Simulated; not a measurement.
# CO2 (CO2-III): the structure under pressure, part 4 of 4

The task, for CO2 (CO2-III): follow the structure under pressure.

DFT LDA, scalar-relativistic, plane waves, PAW. Earlier steps stand in the parts before.

## (5) Cell and atoms relaxed at 40 GPa

It takes the final geometry of step 4.

The input, input.yaml:

```yaml
crystal:
  lattice:
    - [2.1104434475, -1.9837784912, 0.0]
    - [2.1104434475, 1.9837784912, 0.0]
    - [0.0, 0.0, 5.5915756717]
  atoms:
    - { symbol: C, position: [0.0, 0.0, 0.0] }
    - { symbol: C, position: [0.5, 0.5, 0.5] }
    - { symbol: O, position: [0.7670743058, 0.2329256942, 0.1225075688] }
    - { symbol: O, position: [0.2329256942, 0.7670743058, 0.8774924312] }
    - { symbol: O, position: [0.7329256942, 0.2670743058, 0.6225075688] }
    - { symbol: O, position: [0.2670743058, 0.7329256942, 0.3774924312] }
scf:
  occupations: { method: fixed }
output:
  forces: true
  stress: true
  eigenvalues: true
  write_density: true
  write_potential: true
  elf: true
  volumetric_format: npy
hamiltonian:
  xc: lda
basis:
  ecutwfc: 600
kpoints:
  mp_grid: { grid: [6, 6, 5] }
relax:
  f_tol: 0.003
  max_steps: 60
  cell: { stress_tol: 0.03, p_target: 40 }
```

Run with:

```bash
$ dft run input.yaml --threads 3 --pin off --max-ram 8192MiB --backend cpu --events-out ev --progress --plain --runs-dir out
```

Standard output:

```text
Warning: RAYON_NUM_THREADS=3 ignored (pool sized by the plan → 3); use --threads N
[... 7 set-up lines as earlier in the session ...]
Crystal: 6 atoms, lattice volume = 46.820 Å³
Basis set: ecut = 600 eV, 1569 PW (Γ)
Bands: 22, of which v1, the nominal top of the filled ones, is band 16 counted from 1 (15 counted from 0)
[... 1 set-up line as earlier in the session ...]
Space group: Cmce (ITA 64), of the structure as read, at distance tolerance 3.6e-5 Å
k-points: 39 of 180
[... 10 set-up lines as earlier in the session ...]
SCF iter   1: F=—  HF=-2702.631360 eV  |F-HF|=—  |Δ(HF+E_count)|=         —  Δρ=2.40e-2  dr2=2.01e-1  ethr=1.77e-3  ⟨swp⟩=4.3  Hψ=3630  notcnv=0  defer=111
preconditioner: auto → none  [insulator: Δε(μ)=4.439 eV  Ē_g=17.069 eV  n_scr=16 (ndim 8)  ℏωp=30.7 eV  f_vac=0.000  ε∞_Penn≈4.2]
SCF iter   2: F=—  HF=-2702.595555 eV  |F-HF|=—  |Δ(HF+E_count)|=   3.58e-2  Δρ=1.33e-2  dr2=5.87e-2  ethr=6.27e-4  ⟨swp⟩=2.0  Hψ=1808  notcnv=0  defer=145
SCF iter   3: F=—  HF=-2702.579163 eV  |F-HF|=—  |Δ(HF+E_count)|=   1.64e-2  Δρ=3.44e-3  dr2=1.89e-3  ethr=1.84e-4  ⟨swp⟩=2.1  Hψ=1462  notcnv=0  defer=154
SCF iter   4: F=—  HF=-2702.578909 eV  |F-HF|=—  |Δ(HF+E_count)|=   2.55e-4  Δρ=2.38e-4  dr2=6.70e-6  ethr=5.91e-6  ⟨swp⟩=2.9  Hψ=1463  notcnv=0  defer=156
SCF iter   5: F=—  HF=-2702.578906 eV  |F-HF|=—  |Δ(HF+E_count)|=   2.55e-6  Δρ=7.94e-5  dr2=6.62e-7  ethr=2.09e-8  ⟨swp⟩=2.4  Hψ=1434  notcnv=0  defer=63
SCF iter   6: F=-2702.578906 eV  HF=-2702.578906 eV  |F-HF|=3.80e-8  |Δ(HF+E_count)|=   1.01e-8  Δρ=1.29e-5  dr2=4.51e-8  ethr=3.13e-10  ⟨swp⟩=15.1  Hψ=6958  notcnv=0
SCF 1 converged in 6 iterations: F = -2702.578906 eV  dr2 = 4.51e-8
relax step   1: F+E_penalty+E_count = -2702.57890608 eV  Δ(F+E_penalty+E_count) = +0.000e0 eV  max|allowed force component| = 1.085e-3 eV/Å  Δτ_max = 0.0000 Å  P = +30.004 GPa  Ω = 46.820 Å³  (6 SCF iters, dr2 threshold 1.00e-7 eV, accepted)
Crystal: 6 atoms, lattice volume = 42.706 Å³
Basis set: ecut = 600 eV, 1447 PW (Γ)
[... 2 set-up lines as earlier in the session ...]
iter 1 solved again at ethr=2.45e-4 eV; its pass at ethr=3.10e-3 eV (dr2=7.84e-2 eV) is discarded
SCF iter   1: F=—  HF=-2701.633934 eV  |F-HF|=—  |Δ(HF+E_count)|=         —  Δρ=1.57e-2  dr2=7.49e-2  ethr=2.45e-4  ⟨swp⟩=1.8  Hψ=4326  notcnv=0  defer=72
preconditioner: auto → none  [insulator: Δε(μ)=4.125 eV  Ē_g=17.512 eV  n_scr=16 (ndim 8)  ℏωp=32.1 eV  f_vac=0.000  ε∞_Penn≈4.4]
SCF iter   2: F=—  HF=-2701.609224 eV  |F-HF|=—  |Δ(HF+E_count)|=   2.47e-2  Δρ=7.21e-3  dr2=1.01e-2  ethr=2.34e-4  ⟨swp⟩=2.0  Hψ=1486  notcnv=0  defer=152
SCF iter   3: F=—  HF=-2701.606588 eV  |F-HF|=—  |Δ(HF+E_count)|=   2.64e-3  Δρ=2.82e-3  dr2=1.95e-3  ethr=3.17e-5  ⟨swp⟩=2.0  Hψ=1482  notcnv=0  defer=156
SCF iter   4: F=—  HF=-2701.606155 eV  |F-HF|=—  |Δ(HF+E_count)|=   4.33e-4  Δρ=1.13e-3  dr2=2.54e-4  ethr=6.10e-6  ⟨swp⟩=2.8  Hψ=1419  notcnv=0  defer=143
SCF iter   5: F=—  HF=-2701.606098 eV  |F-HF|=—  |Δ(HF+E_count)|=   5.67e-5  Δρ=2.23e-4  dr2=9.43e-6  ethr=7.95e-7  ⟨swp⟩=2.4  Hψ=1397  notcnv=0  defer=65
SCF iter   6: F=-2701.606096 eV  HF=-2701.606097 eV  |F-HF|=7.04e-8  |Δ(HF+E_count)|=   1.78e-6  Δρ=2.44e-5  dr2=1.56e-7  ethr=1.87e-9  ⟨swp⟩=13.2  Hψ=7662  notcnv=0
SCF 2 converged in 6 iterations: F = -2701.606096 eV  dr2 = 1.56e-7
relax step   2: F+E_penalty+E_count = -2701.60609645 eV  Δ(F+E_penalty+E_count) = +9.728e-1 eV  max|allowed force component| = 5.471e-2 eV/Å  Δτ_max = 0.0286 Å  P = +46.814 GPa  Ω = 42.706 Å³  energy of the carried Pulay correction = +1.355e-3 eV  (6 SCF iters, dr2 threshold 6.00e-7 eV, accepted)
Crystal: 6 atoms, lattice volume = 44.330 Å³
Basis set: ecut = 600 eV, 1479 PW (Γ)
iter 1 solved again at ethr=4.87e-5 eV; its pass at ethr=3.10e-3 eV (dr2=1.56e-2 eV) is discarded
SCF iter   1: F=—  HF=-2702.048416 eV  |F-HF|=—  |Δ(HF+E_count)|=         —  Δρ=6.57e-3  dr2=1.43e-2  ethr=4.87e-5  ⟨swp⟩=1.9  Hψ=4106  notcnv=0  defer=68
preconditioner: auto → none  [insulator: Δε(μ)=4.245 eV  Ē_g=17.319 eV  n_scr=16 (ndim 8)  ℏωp=31.5 eV  f_vac=0.000  ε∞_Penn≈4.3]
SCF iter   2: F=—  HF=-2702.043826 eV  |F-HF|=—  |Δ(HF+E_count)|=   4.59e-3  Δρ=3.08e-3  dr2=1.97e-3  ethr=4.46e-5  ⟨swp⟩=2.0  Hψ=1482  notcnv=0  defer=156
SCF iter   3: F=—  HF=-2702.043323 eV  |F-HF|=—  |Δ(HF+E_count)|=   5.03e-4  Δρ=1.17e-3  dr2=3.60e-4  ethr=6.15e-6  ⟨swp⟩=2.0  Hψ=1482  notcnv=0  defer=156
SCF iter   4: F=—  HF=-2702.043251 eV  |F-HF|=—  |Δ(HF+E_count)|=   7.20e-5  Δρ=5.11e-4  dr2=6.23e-5  ethr=1.12e-6  ⟨swp⟩=1.8  Hψ=1096  notcnv=0  defer=64
SCF iter   5: F=—  HF=-2702.043237 eV  |F-HF|=—  |Δ(HF+E_count)|=   1.35e-5  Δρ=1.09e-4  dr2=2.38e-6  ethr=1.95e-7  ⟨swp⟩=2.5  Hψ=1419  notcnv=0  defer=64
SCF iter   6: F=-2702.043237 eV  HF=-2702.043237 eV  |F-HF|=4.51e-8  |Δ(HF+E_count)|=   4.21e-7  Δρ=1.61e-5  dr2=8.19e-8  ethr=1.87e-9  ⟨swp⟩=13.9  Hψ=6924  notcnv=0
SCF 3 converged in 6 iterations: F = -2702.043237 eV  dr2 = 8.19e-8
relax step   3: F+E_penalty+E_count = -2702.04323703 eV  Δ(F+E_penalty+E_count) = -4.371e-1 eV  max|allowed force component| = 1.468e-2 eV/Å  Δτ_max = 0.0116 Å  P = +39.374 GPa  Ω = 44.330 Å³  energy of the carried Pulay correction = +8.064e-4 eV  (6 SCF iters, dr2 threshold 6.00e-7 eV, accepted)
Crystal: 6 atoms, lattice volume = 44.290 Å³
Basis set: ecut = 600 eV, 1481 PW (Γ)
iter 1 solved again at ethr=6.64e-6 eV; its pass at ethr=3.10e-3 eV (dr2=2.12e-3 eV) is discarded
SCF iter   1: F=—  HF=-2702.029233 eV  |F-HF|=—  |Δ(HF+E_count)|=         —  Δρ=2.74e-3  dr2=2.24e-3  ethr=6.64e-6  ⟨swp⟩=2.1  Hψ=3666  notcnv=0  defer=156
preconditioner: auto → none  [insulator: Δε(μ)=4.409 eV  Ē_g=17.451 eV  n_scr=16 (ndim 8)  ℏωp=31.6 eV  f_vac=0.000  ε∞_Penn≈4.3]
SCF iter   2: F=—  HF=-2702.028282 eV  |F-HF|=—  |Δ(HF+E_count)|=   9.50e-4  Δρ=7.60e-4  dr2=9.14e-5  ethr=6.64e-6  ⟨swp⟩=2.0  Hψ=1453  notcnv=0  defer=156
SCF iter   3: F=—  HF=-2702.028257 eV  |F-HF|=—  |Δ(HF+E_count)|=   2.49e-5  Δρ=2.56e-4  dr2=1.05e-5  ethr=2.86e-7  ⟨swp⟩=2.0  Hψ=1410  notcnv=0  defer=67
SCF iter   4: F=—  HF=-2702.028258 eV  |F-HF|=—  |Δ(HF+E_count)|=   4.93e-7  Δρ=1.19e-4  dr2=3.38e-6  ethr=3.27e-8  ⟨swp⟩=2.0  Hψ=1416  notcnv=0  defer=66
SCF iter   5: F=-2702.028257 eV  HF=-2702.028257 eV  |F-HF|=1.01e-9  |Δ(HF+E_count)|=   4.48e-7  Δρ=2.30e-5  dr2=7.22e-8  ethr=1.87e-9  ⟨swp⟩=12.3  Hψ=7258  notcnv=0
SCF 4 converged in 5 iterations: F = -2702.028257 eV  dr2 = 7.22e-8
relax step   4: F+E_penalty+E_count = -2702.02825743 eV  Δ(F+E_penalty+E_count) = +1.498e-2 eV  max|allowed force component| = 4.474e-1 eV/Å  Δτ_max = 0.0055 Å  P = +42.319 GPa  Ω = 44.290 Å³  energy of the carried Pulay correction = +8.208e-4 eV  (5 SCF iters, dr2 threshold 6.00e-7 eV, rejected (line search))
Crystal: 6 atoms, lattice volume = 44.259 Å³
iter 1 solved again at ethr=5.35e-6 eV; its pass at ethr=3.10e-3 eV (dr2=1.71e-3 eV) is discarded
SCF iter   1: F=—  HF=-2702.026573 eV  |F-HF|=—  |Δ(HF+E_count)|=         —  Δρ=2.50e-3  dr2=1.85e-3  ethr=5.35e-6  ⟨swp⟩=2.1  Hψ=3726  notcnv=0  defer=156
preconditioner: auto → none  [insulator: Δε(μ)=4.280 eV  Ē_g=17.350 eV  n_scr=16 (ndim 8)  ℏωp=31.6 eV  f_vac=0.000  ε∞_Penn≈4.3]
SCF iter   2: F=—  HF=-2702.025812 eV  |F-HF|=—  |Δ(HF+E_count)|=   7.61e-4  Δρ=7.68e-4  dr2=9.35e-5  ethr=5.35e-6  ⟨swp⟩=2.0  Hψ=1429  notcnv=0  defer=156
SCF iter   3: F=—  HF=-2702.025796 eV  |F-HF|=—  |Δ(HF+E_count)|=   1.60e-5  Δρ=3.33e-4  dr2=2.60e-5  ethr=2.92e-7  ⟨swp⟩=2.0  Hψ=1408  notcnv=0  defer=74
SCF iter   4: F=—  HF=-2702.025788 eV  |F-HF|=—  |Δ(HF+E_count)|=   8.62e-6  Δρ=1.24e-4  dr2=1.82e-6  ethr=8.12e-8  ⟨swp⟩=2.0  Hψ=1356  notcnv=0  defer=64
SCF iter   5: F=—  HF=-2702.025788 eV  |F-HF|=—  |Δ(HF+E_count)|=   5.00e-8  Δρ=2.03e-5  dr2=3.22e-8  ethr=5.69e-9  ⟨swp⟩=2.1  Hψ=1410  notcnv=0  defer=64
SCF iter   6: F=—  HF=-2702.025788 eV  |F-HF|=—  |Δ(HF+E_count)|=   3.39e-8  Δρ=2.48e-6  dr2=3.74e-10  ethr=1.01e-10  ⟨swp⟩=2.6  Hψ=1443  notcnv=0  defer=64
SCF iter   7: F=-2702.025788 eV  HF=-2702.025788 eV  |F-HF|=3.18e-12  |Δ(HF+E_count)|=  6.38e-10  Δρ=1.53e-7  dr2=1.81e-12  ethr=1.00e-12  ⟨swp⟩=11.3  Hψ=5102  notcnv=0
SCF 5 converged in 7 iterations: F = -2702.025788 eV  dr2 = 1.81e-12
relax step   5: F+E_penalty+E_count = -2702.02578761 eV  Δ(F+E_penalty+E_count) = +1.745e-2 eV  max|allowed force component| = 1.928e-3 eV/Å  Δτ_max = 0.0003 Å  P = +39.780 GPa  Ω = 44.259 Å³  energy of the carried Pulay correction = +8.300e-4 eV  (7 SCF iters, accepted)
Crystal: 6 atoms, lattice volume = 44.203 Å³
iter 1 solved again at ethr=6.23e-8 eV; its pass at ethr=3.10e-3 eV (dr2=1.99e-5 eV) is discarded
SCF iter   1: F=—  HF=-2702.011974 eV  |F-HF|=—  |Δ(HF+E_count)|=         —  Δρ=2.66e-4  dr2=1.80e-5  ethr=6.23e-8  ⟨swp⟩=3.0  Hψ=4251  notcnv=0  defer=156
preconditioner: auto → none  [insulator: Δε(μ)=4.284 eV  Ē_g=17.352 eV  n_scr=16 (ndim 8)  ℏωp=31.6 eV  f_vac=0.000  ε∞_Penn≈4.3]
SCF iter   2: F=—  HF=-2702.011969 eV  |F-HF|=—  |Δ(HF+E_count)|=   5.39e-6  Δρ=1.23e-4  dr2=2.55e-6  ethr=5.64e-8  ⟨swp⟩=2.0  Hψ=1401  notcnv=0  defer=156
SCF iter   3: F=—  HF=-2702.011968 eV  |F-HF|=—  |Δ(HF+E_count)|=   4.78e-7  Δρ=5.52e-5  dr2=7.17e-7  ethr=7.98e-9  ⟨swp⟩=2.0  Hψ=1333  notcnv=0  defer=156
SCF iter   4: F=-2702.011968 eV  HF=-2702.011968 eV  |F-HF|=3.42e-9  |Δ(HF+E_count)|=   1.44e-7  Δρ=1.50e-5  dr2=2.36e-8  ethr=6.54e-10  ⟨swp⟩=12.7  Hψ=6606  notcnv=0
SCF 6 converged in 4 iterations: F = -2702.011968 eV  dr2 = 2.36e-8
relax step   6: F+E_penalty+E_count = -2702.01196788 eV  Δ(F+E_penalty+E_count) = +1.382e-2 eV  max|allowed force component| = 2.358e-3 eV/Å  Δτ_max = 0.0004 Å  P = +40.015 GPa  Ω = 44.203 Å³  energy of the carried Pulay correction = +8.485e-4 eV  (4 SCF iters, dr2 threshold 2.09e-7 eV, accepted)
iter 1 solved again at ethr=3.09e-9 eV; its pass at ethr=3.10e-3 eV (dr2=9.89e-7 eV) is discarded
SCF iter   1: F=—  HF=-2702.012010 eV  |F-HF|=—  |Δ(HF+E_count)|=         —  Δρ=8.41e-5  dr2=1.18e-6  ethr=3.09e-9  ⟨swp⟩=3.0  Hψ=4219  notcnv=0  defer=64
preconditioner: auto → none  [insulator: Δε(μ)=4.285 eV  Ē_g=17.351 eV  n_scr=16 (ndim 8)  ℏωp=31.6 eV  f_vac=0.000  ε∞_Penn≈4.3]
SCF iter   2: F=—  HF=-2702.012009 eV  |F-HF|=—  |Δ(HF+E_count)|=   3.28e-7  Δρ=3.66e-5  dr2=1.66e-7  ethr=3.09e-9  ⟨swp⟩=2.7  Hψ=1390  notcnv=0  defer=64
SCF iter   3: F=—  HF=-2702.012009 eV  |F-HF|=—  |Δ(HF+E_count)|=   1.48e-8  Δρ=1.07e-5  dr2=2.55e-8  ethr=5.17e-10  ⟨swp⟩=2.7  Hψ=1451  notcnv=0  defer=64
SCF iter   4: F=-2702.012009 eV  HF=-2702.012009 eV  |F-HF|=3.72e-9  |Δ(HF+E_count)|=   4.49e-9  Δρ=4.38e-6  dr2=4.99e-9  ethr=1.60e-11  ⟨swp⟩=11.0  Hψ=5981  notcnv=0
SCF 7 converged in 4 iterations: F = -2702.012009 eV  dr2 = 4.99e-9
relax step   7: F+E_penalty+E_count = -2702.01200931 eV  Δ(F+E_penalty+E_count) = -4.144e-5 eV  max|allowed force component| = 6.578e-4 eV/Å  Δτ_max = 0.0002 Å  P = +39.998 GPa  Ω = 44.203 Å³  energy of the carried Pulay correction = +8.484e-4 eV  (4 SCF iters, dr2 threshold 5.13e-9 eV, accepted)
[... 1 set-up line as earlier in the session ...]
iter 1 solved again at ethr=3.18e-8 eV; its pass at ethr=3.10e-3 eV (dr2=1.02e-5 eV) is discarded
SCF iter   1: F=—  HF=-2702.011158 eV  |F-HF|=—  |Δ(HF+E_count)|=         —  Δρ=1.02e-4  dr2=3.39e-7  ethr=3.18e-8  ⟨swp⟩=4.2  Hψ=6309  notcnv=0  defer=152
preconditioner: auto → none  [insulator: Δε(μ)=4.285 eV  Ē_g=17.357 eV  n_scr=16 (ndim 8)  ℏωp=31.6 eV  f_vac=0.000  ε∞_Penn≈4.3]
SCF iter   2: F=—  HF=-2702.011158 eV  |F-HF|=—  |Δ(HF+E_count)|=   1.54e-7  Δρ=5.06e-5  dr2=8.51e-8  ethr=1.06e-9  ⟨swp⟩=2.1  Hψ=1161  notcnv=0  defer=117
SCF iter   3: F=—  HF=-2702.011158 eV  |F-HF|=—  |Δ(HF+E_count)|=   1.20e-7  Δρ=1.24e-5  dr2=4.92e-8  ethr=2.66e-10  ⟨swp⟩=2.9  Hψ=1694  notcnv=0  defer=117
SCF iter   4: F=—  HF=-2702.011158 eV  |F-HF|=—  |Δ(HF+E_count)|=   1.28e-8  Δρ=1.04e-6  dr2=9.98e-11  ethr=1.54e-10  ⟨swp⟩=2.4  Hψ=1464  notcnv=0  defer=117
SCF iter   5: F=-2702.011158 eV  HF=-2702.011158 eV  |F-HF|=1.14e-11  |Δ(HF+E_count)|=  1.67e-10  Δρ=1.81e-7  dr2=1.44e-11  ethr=1.00e-12  ⟨swp⟩=12.8  Hψ=5499  notcnv=0
SCF 8 converged in 5 iterations: F = -2702.011158 eV  dr2 = 1.44e-11
relax step   8: F+E_penalty+E_count = -2702.01115835 eV  Δ(F+E_penalty+E_count) = +8.510e-4 eV  max|allowed force component| = 4.936e-4 eV/Å  Δτ_max = 0.0000 Å  P = +40.003 GPa  Ω = 44.203 Å³  stress off target by 2.46e-2 GPa  SCF on the basis re-selected at this cell (its energy is not comparable with the rows above)  (5 SCF iters)
basis re-selected at this cell: Δ(F+E_penalty+E_count) = +8.510e-4 eV, ΔP = +0.005 GPa vs the last step (what re-selecting the basis moved, of the pressure what is left beyond the Pulay correction that the steps carried, after the strain that the cell walked since its last selection, with what the two solves' SCF thresholds leave and, on support functions, any second-order correction that the steps lacked; it is no measure of the basis error at this ecutwfc). This SCF's stress stands 2.46e-2 GPa from its target on what of the cell is left free (relax.cell.stress_tol is 3.00e-2 GPa) and its largest allowed force component is 4.94e-4 eV/Å (relax.f_tol is 3.00e-3 eV/Å): within both
SCF converged after 5 iterations
Free energy (F): -2702.011158 eV
Harris-Foulkes:  -2702.011158 eV  (|F-HF|=1.14e-11)
Internal energy: -2702.011158 eV  (E = F + TS)
E sigma→0 (E₀):  -2702.011158 eV
Fermi energy:    5.625005 eV
--- Per-component energies (eV) ---
  E_band       = -97.325792
  E_kinetic    = 886.885843
  E_local      = -1534.301592  (includes V_loc(G=0)·N_el)
  E_nonlocal   = 264.818938
  E_hartree    = 469.641434
  E_xc         = -381.650494
  E_vxc        = -486.589415  (∫ρ·V_xc dr)
  E_paw        = -776.484770  (= ΣΔE_a)
  E_vpaw       = -167.424860  (= ΣTr[D̂ρ^β])
  E_aug_tail   = 0.002499  (compensation charges beyond the density's cutoff)
  E_ewald      = -1631.436368
  E_core_change = 0.513351  (= ΣΔE_core)
  E_smearing   = -0.000000  (= −TS)
  E_closure    = 0.000000  (closes the sum)
  Σ components = -2702.011158   (vs F -2702.011158, Δ=0.00e0)
--- Forces (eV/Å), atoms counted from 1 ---
  atom   1  C     -0.00000000     0.00000000    -0.00000000
  atom   2  C      0.00000000     0.00000000    -0.00000000
  atom   3  O     -0.00000000     0.00049364     0.00024877
  atom   4  O      0.00000000    -0.00049364    -0.00024877
  atom   5  O      0.00000000    -0.00049364     0.00024877
  atom   6  O     -0.00000000     0.00049364    -0.00024877
  max |Σ_I F_I| component: 1.10e-29 eV/Å
--- Stress (GPa, compression-positive) ---
       39.982850       0.000000       0.000000
        0.000000      40.002410       0.000000
        0.000000       0.000000      40.024579
  P = ⅓ Tr σ = 40.0033 GPa (400.033 kbar)
--- Band table (eV; the first three rows and the last of 39) ---
  k-point 0: bands = ["-17.5600", "-16.3685", "-15.2420", "-14.4831", "-2.7883", "-0.6668", "-0.4656", "0.5184", "2.2112", "2.5309", "2.5577", "2.6259", "2.6624", "2.7377", "3.5717", "4.0145", "9.9099", "11.2070", "11.7226", "13.7186", "14.6593", "16.9539"]
  k-point 1: bands = ["-17.4809", "-16.5571", "-15.0933", "-14.5197", "-2.6365", "-0.9830", "-0.3433", "0.5985", "2.2275", "2.2840", "2.4880", "2.4889", "2.7923", "2.9447", "3.6285", "3.8984", "10.0848", "11.4932", "11.5421", "14.0635", "14.3088", "16.6271"]
  k-point 2: bands = ["-17.2548", "-16.9191", "-14.8373", "-14.6356", "-2.2096", "-1.6020", "-0.0041", "0.4241", "2.1537", "2.2769", "2.3174", "2.3617", "3.1179", "3.2625", "3.4767", "3.6095", "10.5334", "11.0845", "12.3156", "13.4015", "14.8880", "15.8380"]
  k-point 38: bands = ["-15.4953", "-15.3752", "-15.2475", "-15.1820", "-2.7834", "-2.5903", "-2.4608", "-2.1033", "-0.1236", "0.2593", "0.9308", "1.0034", "2.7503", "3.3991", "3.9030", "4.7533", "13.3642", "14.3685", "15.0179", "15.1875", "17.2773", "18.2894"]
--- Relaxed structure (7 steps of the walk, 6 accepted, 1 SCFs on fresh bases) ---
  F+E_penalty+E_count = -2702.01115835 eV   max|allowed force component| = 4.936e-4 eV/Å   (the final SCF, on the basis selected at the relaxed cell)
  cell:  # Å, volume = 44.2034 Å³
    - [2.059662540119876, -1.947901434271685, 0.0]
    - [2.059662540119876, 1.947901434271685, 0.0]
    - [0.0, 0.0, 5.508869088498988]
  atoms:
    - { symbol: C, position: [-2.926233527382379e-19, 2.926233527382379e-19, 6.727230647470949e-38] }
    - { symbol: C, position: [0.49999999999999994, 0.49999999999999994, 0.5] }
    - { symbol: O, position: [0.7631749645387217, 0.2368250354612782, 0.12402304978837099] }
    - { symbol: O, position: [0.2368250354612782, 0.7631749645387217, 0.8759769502116289] }
    - { symbol: O, position: [0.7368250354612781, 0.2631749645387218, 0.6240230497883711] }
    - { symbol: O, position: [0.2631749645387218, 0.7368250354612781, 0.37597695021162897] }
```

It took 11 s on 3 threads of Arm Neoverse V1, shared host; peak memory 0.36 GiB.

Relaxation path:

```csv
step,E - E(step 1) (eV/cell),largest force component (eV/Å),pressure (GPa),volume (Å³)
1,0.0000,0.0011,30.00,46.82
2,0.9728,0.0547,46.81,42.71
3,0.5357,0.0147,39.37,44.33
4,0.5506,0.4474,42.32,44.29
5,0.5531,0.0019,39.78,44.26
6,0.5669,0.0024,40.02,44.20
7,0.5669,0.0007,40.00,44.20
8,0.5677,0.0005,40.00,44.20
```

Step 1 is the start. Step 8 repeats the geometry before it on a plane-wave basis chosen anew for that cell, so its energy need not be comparable with the rows above. Step 4 was tried and not accepted.

Lengths and angles in the start's conventional setting:

«Before» is this run's own start.

|  | before | after | change |
| --- | --- | --- | --- |
| a (Å) | 4.221 | 4.119 | -2.4 % |
| b (Å) | 3.968 | 3.896 | -1.8 % |
| c (Å) | 5.592 | 5.509 | -1.5 % |
| volume (Å³/atom) | 7.80 | 7.37 | -5.6 % |
| shortest distance (Å) | 1.150 | 1.148 | -0.2 % |
| space group (0.01 Å) | Cmce | Cmce | same |

The run keeps the 8 symmetry operations of the start, so it could not have lowered the symmetry.

The maps below are laid out on this run's own conventional cell (a, b, c = 4.119, 3.896, 5.509 Å).

Density in a lattice plane of the grid's cell (edges 3.90 and 5.51 Å, at 0.000 of the third edge), which holds C and O.

Values in e/Å³, 12 rows by 8 columns:
```
1.66 0.71 0.27 0.12 0.20 2.14 6.49 4.26
0.61 0.23 0.17 0.11 0.20 2.08 6.54 3.18
0.20 0.48 1.13 0.61 0.20 0.48 1.13 0.61
0.20 2.08 6.54 3.17 0.61 0.23 0.17 0.11
0.20 2.14 6.48 4.26 1.66 0.71 0.27 0.12
0.16 0.50 1.43 2.19 1.85 2.19 1.43 0.50
0.20 0.12 0.27 0.71 1.66 4.26 6.48 2.14
0.20 0.11 0.17 0.23 0.61 3.17 6.54 2.08
0.20 0.61 1.13 0.48 0.20 0.61 1.13 0.48
0.61 3.18 6.54 2.08 0.20 0.11 0.17 0.23
1.66 4.26 6.49 2.14 0.20 0.12 0.27 0.71
1.84 2.19 1.43 0.50 0.16 0.50 1.43 2.19
```
Columns run along the first of these edges and rows up along the second, over one cell in 8 and 12 even steps from the bottom left corner. Atoms in the plane (fractional): C at (0.00, 0.00), C at (0.50, 0.50), O at (0.24, 0.12), O at (0.76, 0.88), O at (0.26, 0.62), O at (0.74, 0.38).

ELF in the same plane.

Ten even steps from '0' (0.00) to '9' (0.87):
```
2367642016997797
7653210038983479
7421000028985578
3113553005999987
0159998301599973
0599998731135530
2898557874210000
3898347976532100
1699779723676420
0278898202898872
1024676327977996
3001235679743898
2000012478755898
0035531137899995
0379995103899951
3789999500355311
7875589820000124
7974389830012356
2797799610246763
0289887202788982
```
Columns run along the first of these edges and rows up along the second, over one cell in 16 and 20 even steps from the bottom left corner. Atoms in the plane (fractional): C at (0.00, 0.00), C at (0.50, 0.50), O at (0.24, 0.12), O at (0.76, 0.88), O at (0.26, 0.62), O at (0.74, 0.38).

Both are smooth fields of the valence electrons: close to the nuclei they are not physical.

The highest ELF values outside the cores: 0.87 beside O, off the lines to its neighbours, 0.6 Å from O; 0.83 between the atoms, 0.6 Å from C.

## (6) Summary of results

This closing draws on all 4 parts.

```
step  volume (Å³/atom)  pressure (GPa)  energy above the lowest (meV/atom)  gap on the mesh (eV)  time
   2              9.40            10.0                                 0.0                  5.60  16 s
   3              8.41            20.0                                89.2                  5.05  11 s
   4              7.80            30.0                               182.7                  4.63  11 s
   5              7.37            40.0                               277.3                  4.28  11 s
```

From 10 to 40 GPa the volume falls by 21.6 %, and the gap on the mesh goes from 5.60 eV to 4.28 eV. The space group stays Cmce, which the runs' symmetry holds.

The gaps are Kohn-Sham values of a semilocal functional, not quasiparticle or optical gaps. Such gaps usually fall short of the measured ones.
